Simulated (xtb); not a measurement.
# CH5AlN2 (SMILES C=[N][AlH][NH2]), step by step

Aim: an optimisation with harmonic vibrations (singlet CH5AlN2, GFN0-xTB), then an optimisation with harmonic vibrations (singlet BNH4, GFN0-xTB), then an optimisation with harmonic vibrations (singlet CH9AlBN3, GFN0-xTB) of CH5AlN2 and its partners. 

The calculation is run with xtb 6.7.1 later snapshot.

1 further run of the same task is left out (set aside as unsound or not needed).

## Step 1: The molecule

CH5AlN2: 9 atoms, total charge 0, spin state singlet. As SMILES, `C=[N][AlH][NH2]`. The shape comes from GFN2-xTB, which is rough for such elements, and wasn't checked as a minimum. This is one conformer, not always the lowest. The run starts from this shape.

Bond lengths: C1–N2 1.247 Å, N2–Al3 1.776 Å, Al3–N4 1.781 Å, C1–H5 1.096 Å, C1–H6 1.096 Å, Al3–H7 1.523 Å, N4–H8 1.014 Å, N4–H9 1.013 Å. Angles: C1–N2–Al3 179.3°, N2–Al3–N4 128.1°, N2–C1–H5 122.9°, N2–C1–H6 122.4°, N2–Al3–H7 114.5°, N4–Al3–H7 117.4°, Al3–N4–H8 127.7°, Al3–N4–H9 124.2°, H5–C1–H6 114.7°, H8–N4–H9 108.1°.

## Step 2: An optimisation with harmonic vibrations at GFN0-xTB (run 1)

.CHRG reads:

```
0
```

.UHF reads:

```
0
```

input.xyz reads:

```xyz
9
CH5AlN2
C     -0.10315000     2.02002000    -0.97450000
N      0.19299000     0.93125000    -0.44325000
Al     0.59390000    -0.62379000     0.31562000
N     -0.52307000    -1.88527000     0.89421000
H     -1.12875000     2.28544000    -1.25552000
H      0.64594000     2.78802000    -1.19775000
H      2.08558000    -0.87639000     0.48829000
H     -1.53487000    -1.89644000     0.82756000
H     -0.22858000    -2.74286000     1.34533000
```

Run with:

```bash
xtb input.xyz --gfn0 --ohess tight > xtb.out
```

Standard output:

```text
* xtb version 6.7.1
[...]
[WARNING] Please study the warnings concerning your input carefully
-1- prog_main_parseArguments: The use of '--gfn0' is discouraged, please use '--gfn 0' next time
########################################################################
[...]
          :  # basis functions                  32          :
[...]
          :  # electrons                        22          :
[...]
 Zeroth order Hamiltonian       ...        0 min,  0.000 sec ( 16.352%)
[...]
   *** GEOMETRY OPTIMIZATION CONVERGED AFTER 32 ITERATIONS ***
[...]
         ::                     SUMMARY                     ::
         :::::::::::::::::::::::::::::::::::::::::::::::::::::
         :: total energy             -12.094599076358 Eh    ::
         :: gradient norm              0.000234167125 Eh/a0 ::
         :: HOMO-LUMO gap              3.327170783982 eV    ::
         ::.................................................::
         :: H0 energy                -12.075579844673 Eh    ::
         :: repulsion energy           0.153662052675 Eh    ::
         :: electrostat energy        -0.160098057705 Eh    ::
         :: -> Gsolv                   0.000000000000 Eh    ::
         ::    -> Gsasa                0.000000000000 Eh    ::
         ::    -> Gshift               0.000000000000 Eh    ::
         :: dispersion energy         -0.001733870610 Eh    ::
         :: short-range corr.         -0.010849356045 Eh    ::
         :: add. restraining           0.000000000000 Eh    ::
         :: total charge               0.000000000000 e     ::
         :::::::::::::::::::::::::::::::::::::::::::::::::::::
[...]
        11        2.0000           -0.4186751             -11.3927 (HOMO)
        12                         -0.2964039              -8.0656 (LUMO)
[...]
     #   Z          covCN         q      C6AA      α(0)
     1   6          2.771     0.222    24.645     8.104
     2   7          1.695    -0.663    39.645     9.338
     3  13          2.469     0.498   136.666    23.023
     4   7          2.504    -1.094    55.907    11.191
     5   1          0.924     0.083     1.947     2.182
     6   1          0.924     0.083     1.947     2.182
     7   1          0.886     0.036     2.511     2.480
     8   1          0.861     0.432     0.426     1.022
     9   1          0.861     0.404     0.472     1.076
[...]
          | TOTAL ENERGY              -12.094599076358 Eh   |
          | TOTAL ENTHALPY            -12.029737404666 Eh   |
          | TOTAL FREE ENERGY         -12.069070784645 Eh   |
          | GRADIENT NORM               0.000234167125 Eh/α |
[...]
```

Standard error:

```text
normal termination of xtb
```

It also wrote vibspectrum:

```text
$vibrational spectrum
#  mode     symmetry     wave number   IR intensity    selection rules
#                         cm**(-1)      (km*mol⁻¹)        IR
     1                      -0.00         0.00000          -
     2                      -0.00         0.00000          -
     3                      -0.00         0.00000          -
     4                       0.00         0.00000          -
     5                       0.00         0.00000          -
     6                       0.00         0.00000          -
     7        a             91.84        13.38045         YES
     8        a            141.03         1.90807         YES
     9        a            153.09         6.23205         YES
    10        a            192.27        34.06240         YES
    11        a            195.11        13.99413         YES
    12        a            259.97         0.42504         YES
    13        a            334.21        74.05475         YES
    14        a            416.84       415.16464         YES
    15        a            514.89         0.21168         YES
    16        a            531.22         3.95712         YES
    17        a            652.40         0.26469         YES
    18        a           1012.66         1.99646         YES
    19        a           1097.96         5.34453         YES
    20        a           1384.71        18.64923         YES
    21        a           1451.03         6.31152         YES
    22        a           1624.77         0.15628         YES
    23        a           1762.94        37.57314         YES
    24        a           2983.78         2.31814         YES
    25        a           3011.98        13.24412         YES
    26        a           3388.75        93.81148         YES
    27        a           3434.02        19.39885         YES
$end
```

It took 0.14 s on 1 thread of Arm Neoverse V1, shared host.

## Step 3: BNH4: an optimisation with harmonic vibrations at GFN0-xTB (run 2)

struc.xyz reads:

```xyz
6
start
B     -0.128200    -0.679600    -0.025600
N      0.146100     0.677400     0.010800
H      0.225800    -1.368000     0.887500
H     -0.712000    -1.128700    -0.969200
H     -0.121600     1.313700    -0.720800
H      0.632000     1.121400     0.771300
```

Run with:

```bash
xtb struc.xyz --gfn 0 --ohess tight > run.log
```

Standard output:

```text
* xtb version 6.7.1
[...]
          :  # basis functions                  16          :
[...]
          :  # electrons                        12          :
[...]
 Zeroth order Hamiltonian       ...        0 min,  0.000 sec ( 17.813%)
[...]
   *** GEOMETRY OPTIMIZATION CONVERGED AFTER 7 ITERATIONS ***
[...]
         ::                     SUMMARY                     ::
         :::::::::::::::::::::::::::::::::::::::::::::::::::::
         :: total energy              -6.525322447476 Eh    ::
         :: gradient norm              0.000047482523 Eh/a0 ::
         :: HOMO-LUMO gap              6.399795188569 eV    ::
         ::.................................................::
         :: H0 energy                 -6.547978278283 Eh    ::
         :: repulsion energy           0.098776929797 Eh    ::
         :: electrostat energy        -0.067826307149 Eh    ::
         :: -> Gsolv                   0.000000000000 Eh    ::
         ::    -> Gsasa                0.000000000000 Eh    ::
         ::    -> Gshift               0.000000000000 Eh    ::
         :: dispersion energy         -0.000565724064 Eh    ::
         :: short-range corr.         -0.007729067777 Eh    ::
         :: add. restraining           0.000000000000 Eh    ::
         :: total charge               0.000000000000 e     ::
         :::::::::::::::::::::::::::::::::::::::::::::::::::::
[...]
         6        2.0000           -0.4563369             -12.4176 (HOMO)
         7                         -0.2211487              -6.0178 (LUMO)
[...]
     #   Z          covCN         q      C6AA      α(0)
     1   5          2.708     0.063    34.945     9.659
     2   7          2.562    -1.095    55.843    11.186
     3   1          0.934     0.110     1.697     2.037
     4   1          0.934     0.110     1.697     2.037
     5   1          0.861     0.407     0.467     1.071
     6   1          0.861     0.407     0.467     1.071
[...]
          | TOTAL ENERGY               -6.525322447476 Eh   |
          | TOTAL ENTHALPY             -6.476990728000 Eh   |
          | TOTAL FREE ENERGY          -6.503101509532 Eh   |
          | GRADIENT NORM               0.000047482523 Eh/α |
[...]
```

Standard error:

```text
normal termination of xtb
```

It also wrote xtbopt.xyz:

```text
6
 energy: -6.525322447476 gnorm: 0.000047482523 xtb: 6.7.1
B           -0.12692128881376       -0.67339941964130       -0.02543365581281
N            0.14600744491946        0.67715737991645        0.01077456892166
H            0.21511263368159       -1.37092795468029        0.86839283476503
H           -0.70351388155768       -1.13652397452372       -0.95037467129209
H           -0.11701930385178        1.31505204691586       -0.71263082786045
H            0.62843390099499        1.12484162129460        0.76327171567429
```

Wall time 0.042 s (1 thread of Arm Neoverse V1, shared host).

## Step 4: CH9AlBN3: an optimisation with harmonic vibrations at GFN0-xTB (run 3)

start.xyz reads:

```xyz
15

C     -0.10315     2.02002    -0.97450
N      0.19299     0.93125    -0.44325
Al     0.59390    -0.62379     0.31562
N     -0.52307    -1.88527     0.89421
H     -1.12875     2.28544    -1.25552
H      0.64594     2.78802    -1.19775
H      2.08558    -0.87639     0.48829
H     -1.53487    -1.89644     0.82756
H     -0.22858    -2.74286     1.34533
B     -0.26492     0.37391     4.14120
N     -1.43557     0.39774     4.88082
H      0.68123     0.99445     4.53195
H     -0.22981    -0.26649     3.13048
H     -2.26762    -0.09951     4.61205
H     -1.53548     0.91378     5.73832
```

Run with:

```bash
xtb --gfn 0 --ohess tight -P 1 -- start.xyz > xtb.out 2> xtb.err
```

Standard output:

```text
* xtb version 6.7.1
[...]
          :  # basis functions                  48          :
[...]
          :  # electrons                        34          :
[...]
 Zeroth order Hamiltonian       ...        0 min,  0.000 sec ( 14.309%)
[...]
   *** GEOMETRY OPTIMIZATION CONVERGED AFTER 138 ITERATIONS ***
[...]
         ::                     SUMMARY                     ::
         :::::::::::::::::::::::::::::::::::::::::::::::::::::
         :: total energy             -18.705935557030 Eh    ::
         :: gradient norm              0.000257627862 Eh/a0 ::
         :: HOMO-LUMO gap              3.489434833759 eV    ::
         ::.................................................::
         :: H0 energy                -18.715851752299 Eh    ::
         :: repulsion energy           0.252898161120 Eh    ::
         :: electrostat energy        -0.221898144055 Eh    ::
         :: -> Gsolv                   0.000000000000 Eh    ::
         ::    -> Gsasa                0.000000000000 Eh    ::
         ::    -> Gshift               0.000000000000 Eh    ::
         :: dispersion energy         -0.004631128416 Eh    ::
         :: short-range corr.         -0.016452693380 Eh    ::
         :: add. restraining           0.000000000000 Eh    ::
         :: total charge               0.000000000000 e     ::
         :::::::::::::::::::::::::::::::::::::::::::::::::::::
[...]
        17        2.0000           -0.4221505             -11.4873 (HOMO)
        18                         -0.2939161              -7.9979 (LUMO)
[...]
     #   Z          covCN         q      C6AA      α(0)
     1   6          2.780     0.153    26.047     8.332
     2   7          1.806    -0.624    38.353     9.208
     3  13          3.348     0.439   135.166    22.639
     4   7          2.502    -1.178    60.960    11.686
     5   1          0.924     0.076     2.016     2.220
     6   1          0.924     0.072     2.065     2.247
     7   1          0.879     0.033     2.556     2.503
     8   1          0.860     0.430     0.428     1.024
     9   1          0.860     0.399     0.482     1.087
    10   5          1.904     0.289    44.769    13.244
    11   7          2.563    -1.125    57.577    11.359
    12   1          0.948     0.073     2.046     2.236
    13   1          0.881     0.040     2.453     2.452
    14   1          0.861     0.522     0.309     0.871
[...]
          | TOTAL ENERGY              -18.705935557030 Eh   |
          | TOTAL ENTHALPY            -18.592154295575 Eh   |
          | TOTAL FREE ENERGY         -18.640286490124 Eh   |
          | GRADIENT NORM               0.000257627862 Eh/α |
[...]
```

Standard error:

```text
normal termination of xtb
```

It also wrote xtbopt.xyz:

```text
15
 energy: -18.705935557030 gnorm: 0.000257627862 xtb: 6.7.1
C           -0.02592576971267        2.06245320257338        0.43775431752941
N            0.01111324322711        0.98941015721159        1.10324883213667
Al           0.47580460897778       -0.80498484484163        1.02932045280267
N           -0.92345253849959       -1.88978540648183        1.54716093520103
H            0.20265703492289        2.08687553469249       -0.63098570419363
H           -0.28334530529729        3.02299643345940        0.89347521312020
H            0.94165043001718       -1.11329490699987       -0.42292880477630
H           -1.88656499128497       -1.86148581393828        1.24299860214054
H           -0.82419214395436       -2.74058444713096        2.08545419972085
B           -0.62216257322019        1.37439394304679        3.15167418153209
N           -1.00306332795686        0.22654193457163        3.66032497898071
H           -0.45086665005619        2.49356941804027        3.23210438805857
H            1.67046439054619       -1.01591837756529        1.98813469413662
H           -1.01286044576247       -0.61882828345643        3.12009209325009
H           -1.32132947697074        0.10257509408629        4.59699521711774
```

It took 0.73 s on 1 thread of Arm Neoverse V1, shared host.

## Step 5: Summary of results

| quantity | value |
| --- | --- |
| run 1, GFN0-xTB: total energy at the end | -12.09460 Eh |
| run 1, GFN0-xTB: dipole moment | 2.28 D |
| run 1, GFN0-xTB: HOMO energy | -11.39 eV |
| run 1, GFN0-xTB: LUMO energy | -8.07 eV |
| run 1, GFN0-xTB: HOMO–LUMO gap | 3.33 eV |
| run 1, GFN0-xTB: dispersion energy | -4.55 kJ/mol |
| run 1, GFN0-xTB: mean polarisability (D4 model) | 60.6 bohr³ |
| run 1, GFN0-xTB: lowest harmonic wavenumber | 92 cm⁻¹ |
| run 1, GFN0-xTB: highest harmonic wavenumber | 3434 cm⁻¹ |
| run 1, GFN0-xTB: zero-point energy | 147.4 kJ/mol |
| BNH4: total energy at the end | -6.52532 Eh |
| BNH4: dipole moment | 1.96 D |
| BNH4: HOMO energy | -12.42 eV |
| BNH4: LUMO energy | -6.02 eV |
| BNH4: HOMO–LUMO gap | 6.40 eV |
| BNH4: dispersion energy | -1.49 kJ/mol |
| BNH4: mean polarisability (D4 model) | 27.1 bohr³ |
| BNH4: lowest harmonic wavenumber | 586 cm⁻¹ |
| BNH4: highest harmonic wavenumber | 3594 cm⁻¹ |
| BNH4: zero-point energy | 115.5 kJ/mol |
| CH9AlBN3: total energy at the end | -18.70594 Eh |
| CH9AlBN3: dipole moment | 12.47 D |
| CH9AlBN3: HOMO energy | -11.49 eV |
| CH9AlBN3: LUMO energy | -8.00 eV |
| CH9AlBN3: HOMO–LUMO gap | 3.49 eV |
| CH9AlBN3: dispersion energy | -12.16 kJ/mol |

All 21 modes (run 1, GFN0-xTB) are real, so the shape is a minimum at this level. All 12 modes (BNH4) are real, so the shape is a minimum at this level. All 39 modes (CH9AlBN3) are real, so the shape is a minimum at this level.
